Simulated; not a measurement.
**In4AsN3: the cell at several levels of theory**

How does the equilibrium cell of an ordered 8-atom cell of In4AsN3 on the zincblende lattice (Cm) depend on the functional? It is relaxed with PBE and r2SCAN. This is a trial cell built on a prototype, not taken from a measured structure, and it needn't be the compound's ground state.

Program: an electronic-structure code. PAW datasets, plane waves, zero pressure. All values are calculated for a non-magnetic cell, which may be hypothetical.

## (1) The cell

This is the cell as the run starts from it, not yet at rest; its lengths are not the crystal's.

It is monoclinic, Cm (No. 8); a = 11.677 Å, b = 3.521 Å, c = 6.098 Å, β = 100.0° in the conventional setting, 15.43 Å³ an atom. 

As a file:

```cif
data_structure
_symmetry_space_group_name_H-M 'Cm'
_symmetry_Int_Tables_number 8
_cell_length_a 11.6767
_cell_length_b 3.5207
_cell_length_c 6.0979
_cell_angle_alpha 90.000
_cell_angle_beta 100.025
_cell_angle_gamma 90.000
_cell_volume 246.86
loop_
_atom_site_label
_atom_site_type_symbol
_atom_site_symmetry_multiplicity
_atom_site_Wyckoff_symbol
_atom_site_fract_x
_atom_site_fract_y
_atom_site_fract_z
_atom_site_occupancy
N1 N 2 a 0.00000 0.00000 0.00000 1
N2 N 2 a 0.00000 0.50000 0.50000 1
N3 N 2 a 0.25000 0.50000 0.25000 1
As1 As 2 a 0.25000 0.00000 0.75000 1
In1 In 2 a 0.43750 0.00000 0.81250 1
In2 In 2 a 0.43750 0.50000 0.31250 1
In3 In 2 a 0.18750 0.00000 0.06250 1
In4 In 2 a 0.18750 0.50000 0.56250 1
```

## (2) Relaxing with PBE

Contents of input.yaml:

```yaml
crystal:
  lattice:
    - [5.8383401995, -1.7603258037, 0.0]
    - [5.8383401995, 1.7603258037, 0.0]
    - [-1.0615163999, 0.0, 6.0048435577]
  atoms:
    - { symbol: "N", position: [0.0, 0.0, 0.0] }
    - { symbol: "N", position: [0.5, 0.5, 0.5] }
    - { symbol: "N", position: [0.75, 0.75, 0.25] }
    - { symbol: As, position: [0.25, 0.25, 0.75] }
    - { symbol: In, position: [0.4375, 0.4375, 0.8125] }
    - { symbol: In, position: [0.9375, 0.9375, 0.3125] }
    - { symbol: In, position: [0.1875, 0.1875, 0.0625] }
    - { symbol: In, position: [0.6875, 0.6875, 0.5625] }
kpoints:
  mp_grid: { grid: [8, 8, 4] }
hamiltonian:
  xc: pbe
scf:
  occupations: { method: fermi_dirac, width: 0.02 }
relax:
  f_tol: 0.005
  cell: {}
```

Command:

```bash
$ dft run input.yaml --threads 4 --pin off --max-ram 6451MiB --backend cpu --events-out ev --progress --plain --runs-dir out
```

The program printed:

```text
Warning: RAYON_NUM_THREADS=4 ignored (pool sized by the plan → 4); use --threads N
Engine: dft, aarch64-unknown-linux-gnu
Pseudopotentials: kind: paw
Pseudopotential: N, paw, valence charge 5, recommended cutoff 420 eV (normal), N.paw
Pseudopotential: As, paw, valence charge 15, recommended cutoff 420 eV (normal), As.paw
Pseudopotential: In, paw, valence charge 13, recommended cutoff 420 eV (normal), In.paw
Functional definition: PBE
  parameter kappa = 0.804
  parameter beta = 0.06672455060314922
  exchange = pbe_x(kappa = kappa, mu = beta*pi^2/3)
  correlation = pbe_c(beta = beta)
Crystal: 8 atoms, lattice volume = 123.428 Å³
Basis set: ecut = 420 eV, 2435 PW (Γ), exchange–correlation on 90×90×90 points (8 copies of the dense FFT grid, shifted against one another)
Bands: 50, of which v1, the nominal top of the filled ones, is band 41 counted from 1 (40 counted from 0)
Symmetry: 2 space group operations
Space group: Cm (ITA 8), of the structure as read, at distance tolerance 5.0e-5 Å
k-points: 78 of 256 (time reversal used)
Non-local potential: N, projectors of the file, l = 0: 2, l = 1: 2, l = 2: 1
Non-local potential: As, projectors of the file, l = 0: 2, l = 1: 2, l = 2: 3, l = 3: 1
Non-local potential: In, projectors of the file, l = 0: 2, l = 1: 2, l = 2: 2, l = 3: 2
PAW form: soft (Blöchl's): semilocal exchange-correlation on the pseudo side does not see the compensation charge
PAW one-centre angular grid: N, 110 points (default); XC on 64 Gauss nodes
PAW one-centre angular grid: As, 590 points (default); XC on 64 Gauss nodes
PAW one-centre angular grid: In, 590 points (default); XC on 64 Gauss nodes
Initial density: superposition of atomic densities (neutral atoms: chi_scale 0, normalization atom), corrected by the library's trained network
Initial wavefunctions: pseudopotential atomic-orbital guess
Functional: x = pbe(κ = 0.804, μ = 0.2195149727645171), c = pbe(β = 0.06672455060314922)
SCF iter   1: F=—  HF=-28392.694307 eV  |F-HF|=—  |Δ(HF+E_count)|=         —  Δρ=2.86e-3  dr2=8.97e-3  ethr=1.77e-3  ⟨swp⟩=7.3  Hψ=16857  notcnv=0  defer=5
preconditioner: auto → Kerker (q_TF=auto, 2.549 Å⁻¹)  [metal: Δε(μ)=0.036 eV  Ē_g=15.442 eV  σ=0.020 eV  W_gap=0.40  n_scr=38 (ndim 8)  ℏωp=28.4 eV  f_vac=0.004  D(μ)=0.22/eV (n_scr^D=0)]
SCF iter   2: F=—  HF=-28392.693974 eV  |F-HF|=—  |Δ(HF+E_count)|=   3.33e-4  Δρ=1.60e-3  dr2=3.98e-3  ethr=1.09e-5  ⟨swp⟩=2.0  Hψ=6531  notcnv=0  defer=173
SCF iter   3: F=—  HF=-28392.693184 eV  |F-HF|=—  |Δ(HF+E_count)|=   7.91e-4  Δρ=5.80e-4  dr2=1.09e-3  ethr=4.86e-6  ⟨swp⟩=2.5  Hψ=6102  notcnv=0  defer=173
SCF iter   4: F=—  HF=-28392.692942 eV  |F-HF|=—  |Δ(HF+E_count)|=   2.42e-4  Δρ=2.66e-4  dr2=2.91e-4  ethr=1.33e-6  ⟨swp⟩=2.0  Hψ=6846  notcnv=0  defer=173
SCF iter   5: F=—  HF=-28392.692864 eV  |F-HF|=—  |Δ(HF+E_count)|=   7.80e-5  Δρ=1.31e-4  dr2=6.69e-5  ethr=3.55e-7  ⟨swp⟩=2.0  Hψ=4558  notcnv=0  defer=173
SCF iter   6: F=—  HF=-28392.692851 eV  |F-HF|=—  |Δ(HF+E_count)|=   1.26e-5  Δρ=5.65e-5  dr2=1.05e-5  ethr=8.16e-8  ⟨swp⟩=2.0  Hψ=4690  notcnv=0  defer=173
SCF iter   7: F=—  HF=-28392.692850 eV  |F-HF|=—  |Δ(HF+E_count)|=   1.08e-6  Δρ=3.41e-5  dr2=2.30e-6  ethr=1.28e-8  ⟨swp⟩=2.1  Hψ=4991  notcnv=0  defer=173
SCF iter   8: F=—  HF=-28392.692850 eV  |F-HF|=—  |Δ(HF+E_count)|=   6.62e-8  Δρ=1.46e-5  dr2=4.89e-7  ethr=2.80e-9  ⟨swp⟩=2.0  Hψ=4996  notcnv=0  defer=173
SCF iter   9: F=-28392.692850 eV  HF=-28392.692850 eV  |F-HF|=2.90e-8  |Δ(HF+E_count)|=   1.79e-8  Δρ=4.94e-6  dr2=5.20e-8  ethr=1.22e-10  ⟨swp⟩=3.0  Hψ=15210  notcnv=0
SCF 1 converged in 9 iterations: F = -28392.692850 eV  dr2 = 5.20e-8
relax step   1: F+E_penalty+E_count = -28392.69284997 eV  Δ(F+E_penalty+E_count) = +0.000e0 eV  max|allowed force component| = 7.860e0 eV/Å  Δτ_max = 0.0000 Å  P = +38.141 GPa  Ω = 123.428 Å³  (9 SCF iters, dr2 threshold 1.00e-7 eV, accepted)
Crystal: 8 atoms, lattice volume = 136.059 Å³
Basis set: ecut = 420 eV, 2639 PW (Γ), exchange–correlation on 90×90×90 points (8 copies of the dense FFT grid, shifted against one another)
Initial density: handed on by an earlier stage of this run
Initial wavefunctions: those handed on with the density
iter 1 solved again at ethr=7.68e-4 eV; its pass at ethr=3.10e-3 eV (dr2=6.29e-1 eV) is discarded
SCF iter   1: F=—  HF=-28397.257090 eV  |F-HF|=—  |Δ(HF+E_count)|=         —  Δρ=2.17e-2  dr2=6.29e-1  ethr=7.68e-4  ⟨swp⟩=1.8  Hψ=22062  notcnv=0
preconditioner: auto → Kerker (q_TF=auto, 2.507 Å⁻¹)  [metal: Δε(μ)=0.026 eV  Ē_g=14.946 eV  σ=0.020 eV  W_gap=0.31  n_scr=40 (ndim 8)  ℏωp=27.0 eV  f_vac=0.020  D(μ)=0.58/eV (n_scr^D=0)]
SCF iter   2: F=—  HF=-28397.103389 eV  |F-HF|=—  |Δ(HF+E_count)|=   1.54e-1  Δρ=9.74e-3  dr2=1.36e-1  ethr=7.68e-4  ⟨swp⟩=3.2  Hψ=7810  notcnv=0
SCF iter   3: F=—  HF=-28397.075729 eV  |F-HF|=—  |Δ(HF+E_count)|=   2.77e-2  Δρ=2.79e-3  dr2=2.02e-2  ethr=1.66e-4  ⟨swp⟩=3.0  Hψ=7501  notcnv=0
SCF iter   4: F=—  HF=-28397.073938 eV  |F-HF|=—  |Δ(HF+E_count)|=   1.79e-3  Δρ=1.01e-3  dr2=2.56e-3  ethr=2.47e-5  ⟨swp⟩=3.0  Hψ=6069  notcnv=0  defer=1
SCF iter   5: F=—  HF=-28397.074276 eV  |F-HF|=—  |Δ(HF+E_count)|=   3.37e-4  Δρ=4.90e-4  dr2=6.20e-4  ethr=3.12e-6  ⟨swp⟩=2.0  Hψ=7797  notcnv=0  defer=1
SCF iter   6: F=—  HF=-28397.074161 eV  |F-HF|=—  |Δ(HF+E_count)|=   1.15e-4  Δρ=2.35e-4  dr2=1.85e-4  ethr=7.56e-7  ⟨swp⟩=2.0  Hψ=7147  notcnv=0  defer=1
SCF iter   7: F=—  HF=-28397.074172 eV  |F-HF|=—  |Δ(HF+E_count)|=   1.09e-5  Δρ=8.87e-5  dr2=3.43e-5  ethr=2.26e-7  ⟨swp⟩=2.0  Hψ=4834  notcnv=0  defer=1
SCF iter   8: F=—  HF=-28397.074166 eV  |F-HF|=—  |Δ(HF+E_count)|=   5.20e-6  Δρ=6.44e-5  dr2=8.17e-6  ethr=4.18e-8  ⟨swp⟩=2.0  Hψ=7099  notcnv=0  defer=1
SCF iter   9: F=—  HF=-28397.074165 eV  |F-HF|=—  |Δ(HF+E_count)|=   1.53e-6  Δρ=2.91e-5  dr2=3.09e-6  ethr=9.96e-9  ⟨swp⟩=2.0  Hψ=7095  notcnv=0  defer=1
SCF iter  10: F=-28397.074164 eV  HF=-28397.074165 eV  |F-HF|=3.59e-7  |Δ(HF+E_count)|=   1.26e-7  Δρ=1.21e-5  dr2=6.74e-7  ethr=9.76e-10  ⟨swp⟩=2.9  Hψ=14801  notcnv=0
SCF 2 converged in 10 iterations: F = -28397.074164 eV  dr2 = 6.74e-7
relax step   2: F+E_penalty+E_count = -28397.07416432 eV  Δ(F+E_penalty+E_count) = -4.381e0 eV  max|allowed force component| = 2.192e0 eV/Å  Δτ_max = 0.1918 Å  P = +13.659 GPa  Ω = 136.059 Å³  energy of the carried Pulay correction = -2.370e-2 eV  (10 SCF iters, dr2 threshold 8.00e-7 eV, accepted)
Crystal: 8 atoms, lattice volume = 145.971 Å³
Basis set: ecut = 420 eV, 2839 PW (Γ), exchange–correlation on 90×90×90 points (8 copies of the dense FFT grid, shifted against one another)
iter 1 solved again at ethr=2.66e-4 eV; its pass at ethr=3.10e-3 eV (dr2=2.18e-1 eV) is discarded
SCF iter   1: F=—  HF=-28397.959067 eV  |F-HF|=—  |Δ(HF+E_count)|=         —  Δρ=1.23e-2  dr2=2.18e-1  ethr=2.66e-4  ⟨swp⟩=2.4  Hψ=22217  notcnv=0
preconditioner: auto → LDOS  [metal: Δε(μ)=0.021 eV  Ē_g=14.460 eV  σ=0.020 eV  W_gap=0.25  n_scr=40 (ndim 8)  ℏωp=26.1 eV  f_vac=0.020  D(μ)=1.16/eV (n_scr^D=4)  β→1.0]
SCF iter   2: F=—  HF=-28398.035134 eV  |F-HF|=—  |Δ(HF+E_count)|=   7.61e-2  Δρ=1.74e-2  dr2=5.23e-1  ethr=2.66e-4  ⟨swp⟩=4.1  Hψ=8379  notcnv=0  defer=5  recentre
preconditioner: auto → Kerker (q_TF=auto, 2.478 Å⁻¹)  [metal: Δε(μ)=0.003 eV  Ē_g=14.381 eV  σ=0.020 eV  W_gap=0.04  n_scr=40 (ndim 8)  ℏωp=26.1 eV  f_vac=0.009  D(μ)=1.35/eV (n_scr^D=4)  β→0.5]
SCF iter   3: F=—  HF=-28397.901522 eV  |F-HF|=—  |Δ(HF+E_count)|=   1.34e-1  Δρ=2.95e-3  dr2=1.12e-2  ethr=2.66e-4  ⟨swp⟩=3.1  Hψ=8091  notcnv=0  defer=69
SCF iter   4: F=—  HF=-28397.901230 eV  |F-HF|=—  |Δ(HF+E_count)|=   2.92e-4  Δρ=7.11e-4  dr2=1.56e-3  ethr=1.37e-5  ⟨swp⟩=2.5  Hψ=8024  notcnv=0  defer=170
SCF iter   5: F=—  HF=-28397.900626 eV  |F-HF|=—  |Δ(HF+E_count)|=   6.04e-4  Δρ=4.69e-4  dr2=8.44e-4  ethr=1.91e-6  ⟨swp⟩=2.0  Hψ=6907  notcnv=0  defer=170
SCF iter   6: F=—  HF=-28397.900639 eV  |F-HF|=—  |Δ(HF+E_count)|=   1.29e-5  Δρ=1.97e-4  dr2=2.08e-4  ethr=1.03e-6  ⟨swp⟩=2.5  Hψ=6990  notcnv=0  defer=170
SCF iter   7: F=—  HF=-28397.900601 eV  |F-HF|=—  |Δ(HF+E_count)|=   3.83e-5  Δρ=6.25e-5  dr2=2.92e-5  ethr=2.53e-7  ⟨swp⟩=2.0  Hψ=6934  notcnv=0  defer=170
SCF iter   8: F=—  HF=-28397.900597 eV  |F-HF|=—  |Δ(HF+E_count)|=   3.96e-6  Δρ=2.09e-5  dr2=2.49e-6  ethr=3.56e-8  ⟨swp⟩=2.0  Hψ=6936  notcnv=0  defer=170
SCF iter   9: F=-28397.900596 eV  HF=-28397.900596 eV  |F-HF|=2.01e-7  |Δ(HF+E_count)|=   4.60e-7  Δρ=8.18e-6  dr2=3.69e-7  ethr=9.76e-10  ⟨swp⟩=4.9  Hψ=14154  notcnv=0
SCF 3 converged in 9 iterations: F = -28397.900596 eV  dr2 = 3.69e-7
relax step   3: F+E_penalty+E_count = -28397.90059613 eV  Δ(F+E_penalty+E_count) = -8.264e-1 eV  max|allowed force component| = 8.830e-1 eV/Å  Δτ_max = 0.1064 Å  P = +3.114 GPa  Ω = 145.971 Å³  energy of the carried Pulay correction = -4.075e-2 eV  (9 SCF iters, dr2 threshold 8.00e-7 eV, accepted)
[... from here on, the SCF cycles and remarks between the steps are left out ...]
relax step   4: F+E_penalty+E_count = -28398.01476723 eV  Δ(F+E_penalty+E_count) = -1.142e-1 eV  max|allowed force component| = 2.899e-1 eV/Å  Δτ_max = 0.0598 Å  P = +0.592 GPa  Ω = 148.995 Å³  energy of the carried Pulay correction = -4.570e-2 eV  (8 SCF iters, dr2 threshold 8.00e-7 eV, accepted)
relax step   5: F+E_penalty+E_count = -28398.02456925 eV  Δ(F+E_penalty+E_count) = -9.802e-3 eV  max|allowed force component| = 3.262e-2 eV/Å  Δτ_max = 0.0223 Å  P = +0.047 GPa  Ω = 149.764 Å³  energy of the carried Pulay correction = -4.695e-2 eV  (6 SCF iters, dr2 threshold 8.00e-7 eV, accepted)
relax step   6: F+E_penalty+E_count = -28398.02470129 eV  Δ(F+E_penalty+E_count) = -1.320e-4 eV  max|allowed force component| = 1.442e-2 eV/Å  Δτ_max = 0.0036 Å  P = -0.006 GPa  Ω = 149.823 Å³  energy of the carried Pulay correction = -4.704e-2 eV  (5 SCF iters, dr2 threshold 6.65e-8 eV, accepted)
relax step   7: F+E_penalty+E_count = -28398.02474950 eV  Δ(F+E_penalty+E_count) = -4.821e-5 eV  max|allowed force component| = 8.564e-4 eV/Å  Δτ_max = 0.0011 Å  P = -0.001 GPa  Ω = 149.820 Å³  energy of the carried Pulay correction = -4.704e-2 eV  (5 SCF iters, dr2 threshold 1.30e-8 eV, accepted)
relax step   8: F+E_penalty+E_count = -28398.11962075 eV  Δ(F+E_penalty+E_count) = -9.487e-2 eV  max|allowed force component| = 5.193e-3 eV/Å  Δτ_max = 0.0000 Å  P = +0.669 GPa  Ω = 149.820 Å³  stress off target by 7.34e-1 GPa  SCF on the basis re-selected at this cell (its energy is not comparable with the rows above)  (9 SCF iters)
relax step   9: F+E_penalty+E_count = -28398.12034117 eV  Δ(F+E_penalty+E_count) = -7.204e-4 eV  max|allowed force component| = 1.188e-2 eV/Å  Δτ_max = 0.0016 Å  P = +0.019 GPa  Ω = 150.866 Å³  energy of the carried Pulay correction = -1.618e-3 eV  (5 SCF iters, dr2 threshold 8.00e-7 eV, accepted)
relax step  10: F+E_penalty+E_count = -28398.12031067 eV  Δ(F+E_penalty+E_count) = +3.050e-5 eV  max|allowed force component| = 2.923e-3 eV/Å  Δτ_max = 0.0013 Å  P = -0.003 GPa  Ω = 150.909 Å³  energy of the carried Pulay correction = -1.688e-3 eV  (6 SCF iters, dr2 threshold 8.82e-9 eV, accepted)
iter 1 solved again at ethr=2.19e-8 eV; its pass at ethr=3.10e-3 eV (dr2=1.79e-5 eV) is discarded
SCF iter   1: F=—  HF=-28398.122014 eV  |F-HF|=—  |Δ(HF+E_count)|=         —  Δρ=3.09e-5  dr2=2.70e-7  ethr=2.19e-8  ⟨swp⟩=3.1  Hψ=26599  notcnv=0
preconditioner: auto → LDOS  [metal: Δε(μ)=0.018 eV  Ē_g=14.249 eV  σ=0.020 eV  W_gap=0.21  n_scr=40 (ndim 8)  ℏωp=25.6 eV  f_vac=0.013  D(μ)=1.96/eV (n_scr^D=8)  β→1.0]
SCF iter   2: F=—  HF=-28398.122009 eV  |F-HF|=—  |Δ(HF+E_count)|=   5.78e-6  Δρ=1.51e-5  dr2=3.49e-7  ethr=3.29e-10  ⟨swp⟩=2.0  Hψ=7106  notcnv=0
SCF iter   3: F=—  HF=-28398.122009 eV  |F-HF|=—  |Δ(HF+E_count)|=   8.44e-8  Δρ=4.29e-6  dr2=2.76e-8  ethr=3.29e-10  ⟨swp⟩=2.3  Hψ=7045  notcnv=0
SCF iter   4: F=—  HF=-28398.122009 eV  |F-HF|=—  |Δ(HF+E_count)|=  2.47e-10  Δρ=7.38e-7  dr2=7.18e-10  ethr=3.36e-11  ⟨swp⟩=2.0  Hψ=4977  notcnv=0
SCF iter   5: F=-28398.122009 eV  HF=-28398.122009 eV  |F-HF|=1.82e-11  |Δ(HF+E_count)|=  1.16e-10  Δρ=1.88e-7  dr2=5.08e-11  ethr=1.00e-12  ⟨swp⟩=3.0  Hψ=15033  notcnv=0
SCF 11 converged in 5 iterations: F = -28398.122009 eV  dr2 = 5.08e-11
relax step  11: F+E_penalty+E_count = -28398.12200861 eV  Δ(F+E_penalty+E_count) = -1.698e-3 eV  max|allowed force component| = 2.951e-3 eV/Å  Δτ_max = 0.0000 Å  P = -0.001 GPa  Ω = 150.909 Å³  stress off target by 1.61e-2 GPa  SCF on the basis re-selected at this cell (its energy is not comparable with the rows above)  (5 SCF iters)
basis re-selected at this cell: Δ(F+E_penalty+E_count) = -1.698e-3 eV, ΔP = +0.003 GPa vs the last step (what re-selecting the basis moved, of the pressure what is left beyond the Pulay correction that the steps carried, after the strain that the cell walked since its last selection, with what the two solves' SCF thresholds leave and, on support functions, any second-order correction that the steps lacked; it is no measure of the basis error at this ecutwfc). This SCF's stress stands 1.61e-2 GPa from its target on what of the cell is left free (relax.cell.stress_tol is 5.00e-2 GPa) and its largest allowed force component is 2.95e-3 eV/Å (relax.f_tol is 5.00e-3 eV/Å): within both
SCF converged after 5 iterations
Free energy (F): -28398.122009 eV
Harris-Foulkes:  -28398.122009 eV  (|F-HF|=1.82e-11)
Internal energy: -28398.119542 eV  (E = F + TS)
E sigma→0 (E₀):  -28398.120776 eV
Entropy (-TS):   -0.002466 eV (-0.308 meV/atom)
Fermi energy:    9.590766 eV
--- Per-component energies (eV) ---
  E_band       = -340.658277
  E_kinetic    = 1458.683861
  E_local      = -7055.373983  (includes V_loc(G=0)·N_el)
  E_nonlocal   = 940.639864
  E_hartree    = 3032.203378
  E_xc         = -1115.838321
  E_vxc        = -699.784839  (∫ρ·V_xc dr)
  E_paw        = -18843.322432  (= ΣΔE_a)
  E_vpaw       = -1049.230196  (= ΣTr[D̂ρ^β])
  E_aug_tail   = 0.000373  (compensation charges beyond the density's cutoff)
  E_ewald      = -6815.112284
  E_smearing   = -0.002466  (= −TS)
  E_closure    = -0.000000  (closes the sum)
  Σ components = -28398.122009   (vs F -28398.122009, Δ=0.00e0)
--- Forces (eV/Å), atoms counted from 1 ---
  atom   1  N      0.00138461    -0.00000000     0.00030351
  atom   2  N     -0.00022076     0.00000000     0.00000312
  atom   3  N     -0.00169240     0.00000000    -0.00024221
  atom   4  As     0.00074902     0.00000000     0.00140060
  atom   5  In    -0.00006248    -0.00000000    -0.00059640
  atom   6  In     0.00295094    -0.00000000     0.00106683
  atom   7  In    -0.00193890    -0.00000000     0.00007566
  atom   8  In    -0.00116878    -0.00000000    -0.00201105
  max |Σ_I F_I| component: 1.24e-6 eV/Å
--- Stress (GPa, compression-positive) ---
        0.003420       0.000000       0.002831
        0.000000      -0.016145      -0.000000
        0.002831      -0.000000       0.010917
  P = ⅓ Tr σ = -0.0006 GPa (-0.006 kbar)
--- Relaxed structure (9 steps of the walk, 9 accepted, 2 SCFs on fresh bases) ---
  F+E_penalty+E_count = -28398.12200861 eV   max|allowed force component| = 2.951e-3 eV/Å   (the final SCF, on the basis selected at the relaxed cell)
  cell:  # Å, volume = 150.9094 Å³
    - [6.273426589026583, -1.858086337918232, 0.013325569074189558]
    - [6.273426589026583, 1.858086337918232, 0.013325569074189558]
    - [-1.1269174158052762, 0.0, 6.470753504957063]
  atoms:
    - { symbol: N, position: [0.006323228265681275, 0.006323228265681275, 0.017723043502986615] }
    - { symbol: N, position: [0.4916904915536404, 0.4916904915536404, 0.4865217267338957] }
    - { symbol: N, position: [0.7488340020310824, 0.7488340020310824, 0.2485563474409078] }
    - { symbol: As, position: [0.2561571750152797, 0.2561571750152797, 0.7536078850752197] }
    - { symbol: In, position: [0.4669303888371865, 0.4669303888371865, 0.8232141614880785] }
    - { symbol: In, position: [0.928825634813483, 0.928825634813483, 0.31038606263959023] }
    - { symbol: In, position: [0.183846832155923, 0.183846832155923, 0.0955484507364563] }
    - { symbol: In, position: [0.6673922473277234, 0.6673922473277234, 0.5144423223828649] }
```

Run time: 1.9 min. Hardware: 4 threads of Arm Neoverse V2, shared host; peak memory 0.79 GiB.


(Part 1 of 2 ends here.)
